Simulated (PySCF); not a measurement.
**CH4OSZn (SMILES C[O][Zn][SH]) at MP2/STO-3G**

Aim: the vertical ionisation energy of CH4OSZn at MP2/STO-3G, from 2 runs. The job is set up through a Python script.

The calculation is run with PySCF 2.14.0.

### Step 1. The structure to begin with

The species is CH4OSZn (8 atoms), meant as a singlet with charge 0. As SMILES, `C[O][Zn][SH]`. Geometry: a GFN2-xTB relaxation, a rough one for these elements and not checked as a minimum.

Bond lengths: C1–O2 1.396 Å, O2–Zn3 1.749 Å, Zn3–S4 2.226 Å, C1–H5 1.096 Å, C1–H6 1.096 Å, C1–H7 1.096 Å, S4–H8 1.321 Å. Angles: C1–O2–Zn3 140.0°, O2–Zn3–S4 128.9°, O2–C1–H5 112.0°, O2–C1–H6 112.2°, O2–C1–H7 106.6°, Zn3–S4–H8 99.8°, H5–C1–H6 109.1°, H5–C1–H7 108.4°, H6–C1–H7 108.4°.

### Step 2. A single-point energy at MP2/STO-3G

Contents of run.py:

```python
from pyscf import gto, mp

mol = gto.M(
    atom='''
C        0.485920       1.636980      -0.239890
O        0.174830       0.287550      -0.412630
Zn      -0.303250      -1.109120       0.525750
S       -0.871210      -3.141100      -0.182400
H       -0.361300       2.205980       0.158600
H        1.353530       1.782160       0.413850
H        0.730650       2.030810      -1.232910
H       -1.209170      -3.693270       0.969640
''',
    charge=0,
    max_memory=1860,
    verbose=4,
    basis='sto-3g',
    spin=0,
)

mf = mol.RHF()
mf.conv_tol = 1e-10
mf.kernel()
if not mf.converged:
    mf = mf.newton().run(mf.mo_coeff, mf.mo_occ)

pt = mp.MP2(mf, frozen=12).run()
etot = pt.e_tot
print(f'total energy: {etot:.8f} hartree')
```

Command:

```sh
$ OMP_NUM_THREADS=1 python run.py
```

The program printed:

```text
PySCF version 2.14.0

[INPUT] num. atoms = 8
[INPUT] num. electrons = 64
[INPUT] charge = 0
[INPUT] spin (= nelec alpha-beta = 2S) = 0
[INPUT] symmetry False subgroup None
[INPUT] Mole.unit = angstrom
[INPUT] Symbol           X                Y                Z      unit          X                Y                Z       unit  Magmom
[INPUT]  1 C      0.485920000000   1.636980000000  -0.239890000000 AA    0.918255718449   3.093443871391  -0.453326400022 Bohr   0.0
[INPUT]  2 O      0.174830000000   0.287550000000  -0.412630000000 AA    0.330380818358   0.543390747119  -0.779757690779 Bohr   0.0
[INPUT]  3 Zn    -0.303250000000  -1.109120000000   0.525750000000 AA   -0.573059447274  -2.095933039278   0.993523509990 Bohr   0.0
[INPUT]  4 S     -0.871210000000  -3.141100000000  -0.182400000000 AA   -1.646348296982  -5.935818729871  -0.344686045121 Bohr   0.0
[INPUT]  5 H     -0.361300000000   2.205980000000   0.158600000000 AA   -0.682758048805   4.168698036268   0.299710563356 Bohr   0.0
[INPUT]  6 H      1.353530000000   1.782160000000   0.413850000000 AA    2.557801001383   3.367794310155   0.782063156651 Bohr   0.0
[INPUT]  7 H      0.730650000000   2.030810000000  -1.232910000000 AA    1.380728392913   3.837674711028  -2.329862236238 Bohr   0.0
[INPUT]  8 H     -1.209170000000  -3.693270000000   0.969640000000 AA   -2.285000138040  -6.979268804072   1.832354039423 Bohr   0.0

nuclear repulsion = 314.323307449695
number of shells = 23
number of NR pGTOs = 123
number of NR cGTOs = 41
basis = sto-3g
ecp = {}

******** <class 'pyscf.scf.hf.RHF'> ********
method = RHF
initial guess = minao
damping factor = 0
level_shift factor = 0
DIIS = <class 'pyscf.scf.diis.CDIIS'>
diis_start_cycle = 1
diis_space = 8
diis_damp = 0
SCF conv_tol = 1e-10
SCF conv_tol_grad = None
SCF max_cycles = 50
direct_scf = True
direct_scf_tol = 1e-13
Set gradient conv threshold to 1e-05
Initial guess from minao.
init E= -2261.84528836754
  HOMO = -0.411753140755916  LUMO = -0.257355256846704  gap/eV = 4.20138
cycle= 1 E= -2263.55484719049  delta_E= -1.71  |g|= 0.775  |ddm|= 3.42
  HOMO = 0.285944975802281  LUMO = 0.40766116377928  gap/eV = 3.31207
cycle= 2 E= -2263.92494573631  delta_E= -0.37  |g|= 0.688  |ddm|= 2.56
  HOMO = -0.0945179941711453  LUMO = 0.271377557054123  gap/eV = 9.95653
cycle= 3 E= -2264.04263754159  delta_E= -0.118  |g|= 0.193  |ddm|= 0.757
  HOMO = -0.169686111534597  LUMO = 0.236401092436295  gap/eV = 11.05020
cycle= 4 E= -2264.06381343238  delta_E= -0.0212  |g|= 0.0887  |ddm|= 0.42
  HOMO = -0.192334123982666  LUMO = 0.218288390131305  gap/eV = 11.17361
cycle= 5 E= -2264.06888436734  delta_E= -0.00507  |g|= 0.0232  |ddm|= 0.232
  HOMO = -0.184322966861189  LUMO = 0.217678264595615  gap/eV = 10.93901
cycle= 6 E= -2264.06964799979  delta_E= -0.000764  |g|= 0.0105  |ddm|= 0.106
  HOMO = -0.185134971908353  LUMO = 0.217152562738105  gap/eV = 10.94680
cycle= 7 E= -2264.06980033018  delta_E= -0.000152  |g|= 0.00852  |ddm|= 0.0335
  HOMO = -0.185274712285623  LUMO = 0.217280160298483  gap/eV = 10.95408
cycle= 8 E= -2264.06994933377  delta_E= -0.000149  |g|= 0.00769  |ddm|= 0.0291
  HOMO = -0.18517769455162  LUMO = 0.21840084764755  gap/eV = 10.98193
cycle= 9 E= -2264.0704595103  delta_E= -0.00051  |g|= 0.00475  |ddm|= 0.126
  HOMO = -0.185010605152829  LUMO = 0.219172052120576  gap/eV = 10.99837
cycle= 10 E= -2264.07067870642  delta_E= -0.000219  |g|= 0.00267  |ddm|= 0.119
  HOMO = -0.185758752630391  LUMO = 0.218946722353802  gap/eV = 11.01260
cycle= 11 E= -2264.07069422015  delta_E= -1.55e-05  |g|= 0.00141  |ddm|= 0.0225
  HOMO = -0.185476718794637  LUMO = 0.219317460777547  gap/eV = 11.01501
cycle= 12 E= -2264.0706979436  delta_E= -3.72e-06  |g|= 0.000676  |ddm|= 0.0156
  HOMO = -0.185513985612073  LUMO = 0.219323540992907  gap/eV = 11.01619
cycle= 13 E= -2264.07069864266  delta_E= -6.99e-07  |g|= 0.000634  |ddm|= 0.00185
  HOMO = -0.185490100841881  LUMO = 0.219334186868929  gap/eV = 11.01583
cycle= 14 E= -2264.07069977756  delta_E= -1.13e-06  |g|= 0.000603  |ddm|= 0.00274
  HOMO = -0.185484108121968  LUMO = 0.219330891733744  gap/eV = 11.01558
cycle= 15 E= -2264.07070423469  delta_E= -4.46e-06  |g|= 0.000469  |ddm|= 0.0125
  HOMO = -0.185413576960989  LUMO = 0.219331418620216  gap/eV = 11.01367
cycle= 16 E= -2264.0707097342  delta_E= -5.5e-06  |g|= 0.000177  |ddm|= 0.0285
  HOMO = -0.185397943366985  LUMO = 0.219324374615521  gap/eV = 11.01306
cycle= 17 E= -2264.07071012847  delta_E= -3.94e-07  |g|= 8.8e-05  |ddm|= 0.00784
  HOMO = -0.185403604520623  LUMO = 0.219322437555611  gap/eV = 11.01316
cycle= 18 E= -2264.07071015551  delta_E= -2.7e-08  |g|= 3.36e-05  |ddm|= 0.00167
  HOMO = -0.185400307649552  LUMO = 0.219323786259348  gap/eV = 11.01310
cycle= 19 E= -2264.07071015836  delta_E= -2.85e-09  |g|= 1.47e-05  |ddm|= 0.000523
  HOMO = -0.185401847108112  LUMO = 0.219322922342608  gap/eV = 11.01312
cycle= 20 E= -2264.07071015901  delta_E= -6.51e-10  |g|= 8.84e-06  |ddm|= 0.000104
  HOMO = -0.185402101551028  LUMO = 0.219322578850998  gap/eV = 11.01312
cycle= 21 E= -2264.07071015927  delta_E= -2.57e-10  |g|= 7.45e-06  |ddm|= 4.8e-05
  HOMO = -0.185402143606294  LUMO = 0.219322173930951  gap/eV = 11.01311
cycle= 22 E= -2264.07071015967  delta_E= -3.99e-10  |g|= 4.91e-06  |ddm|= 0.000107
  HOMO = -0.185402173733439  LUMO = 0.219321427681785  gap/eV = 11.01309
cycle= 23 E= -2264.07071015986  delta_E= -1.95e-10  |g|= 2.93e-06  |ddm|= 0.000106
  HOMO = -0.185402147570322  LUMO = 0.219321140546594  gap/eV = 11.01308
cycle= 24 E= -2264.07071015989  delta_E= -2.91e-11  |g|= 2.45e-06  |ddm|= 3.87e-05
  HOMO = -0.185402160211151  LUMO = 0.219321118367693  gap/eV = 11.01308
Extra cycle  E= -2264.0707101599  delta_E= -6.37e-12  |g|= 2.37e-06  |ddm|= 3.66e-06
converged SCF energy = -2264.0707101599

******** <class 'pyscf.mp.mp2.RMP2'> ********
nocc = 20, nmo = 29
frozen orbitals 12
E(RMP2) = -2264.25673959598  E_corr = -0.186029436079162
E(SCS-RMP2) = -2264.2706510154  E_corr = -0.199940855498711
E_corr(same-spin) = -0.026878232072635
E_corr(oppo-spin) = -0.159151204006527
total energy: -2264.25673960 hartree
```

Wall time 1.1 s (1 thread of Arm Neoverse V1, shared host); peak memory 0.12 GiB.

### Step 3. The doublet cation

Contents of mol.xyz:

```xyz
8
CH4OSZn
C      0.485920     1.636980    -0.239890
O      0.174830     0.287550    -0.412630
Zn    -0.303250    -1.109120     0.525750
S     -0.871210    -3.141100    -0.182400
H     -0.361300     2.205980     0.158600
H      1.353530     1.782160     0.413850
H      0.730650     2.030810    -1.232910
H     -1.209170    -3.693270     0.969640
```

Contents of calc.py:

```python
from pyscf import gto, mp

mol = gto.M(
    atom='mol.xyz',
    max_memory=1860,
    verbose=3,
    basis='sto-3g',
    charge=1,
    spin=1,
)

mf = mol.UHF()
mf.conv_tol = 1e-10
mf.kernel()
if not mf.converged:
    mf = mf.newton().run(mf.mo_coeff, mf.mo_occ)

pt = mp.MP2(mf, frozen=12).run()
etot = pt.e_tot
print('E(%s) = %.9f' % ('MP2', etot))
```

Command:

```sh
$ OMP_NUM_THREADS=1 python calc.py
```

The program printed:

```text
SCF not converged.
SCF energy = -2264.00388338202 after 50 cycles  <S^2> = 0.9435195  2S+1 = 2.1849664
converged SCF energy = -2264.01831130643  <S^2> = 1.5796855  2S+1 = 2.7053174
E(UMP2) = -2264.19304848417  E_corr = -0.174737177746954
E(SCS-UMP2) = -2264.20024581353  E_corr = -0.181934507104248
E(MP2) = -2264.193048484
```

Run time: 2.8 s. Hardware: 1 thread of Arm Neoverse V1, shared host; peak memory 0.12 GiB.

### Step 4. Summary of results

Level: MP2/STO-3G, 12 core orbitals frozen.

| quantity | value |
| --- | --- |
| singlet CH4OSZn: total energy | -2264.25674 Eh |
| singlet CH4OSZn: dipole moment (Hartree–Fock density) | 1.15 D |
| singlet CH4OSZn: HOMO energy (Hartree–Fock orbitals) | -5.05 eV |
| singlet CH4OSZn: LUMO energy (Hartree–Fock orbitals) | 5.97 eV |
| singlet CH4OSZn: HOMO–LUMO gap (Hartree–Fock orbitals) | 11.01 eV |
| singlet CH4OSZn: correlation energy (12 core orbitals frozen) | -186.0 mEh |
| doublet cation: total energy | -2264.19305 Eh |
| doublet cation: HOMO energy (Hartree–Fock orbitals) (highest over α and β) | -13.74 eV |
| doublet cation: LUMO energy (Hartree–Fock orbitals) (lowest over α and β) | -3.28 eV |
| doublet cation: correlation energy (12 core orbitals frozen) | -174.7 mEh |
| doublet cation: ⟨S²⟩ of the reference determinant | 1.580 |
| vertical ionisation energy (to the doublet cation), in doubt | 1.733 eV |

What this shows: Removing an electron at fixed nuclei costs 1.73 eV (40 kcal/mol). This value lies far from the orbital energy or is too small for a neutral ground state: the hole may sit in another orbital, or the first species is not in its lowest state. In a minimal basis such a difference can be off by several eV, whatever the method. Mulliken charges (singlet CH4OSZn) of the mean-field density run from -0.47 on O2 to +0.51 on Zn3. ⟨S²⟩ (doublet cation) is 1.58 where a pure doublet has 0.75: the reference is spin-contaminated. Mulliken charges (doublet cation) of the mean-field density run from -0.36 on O2 to +0.88 on Zn3.
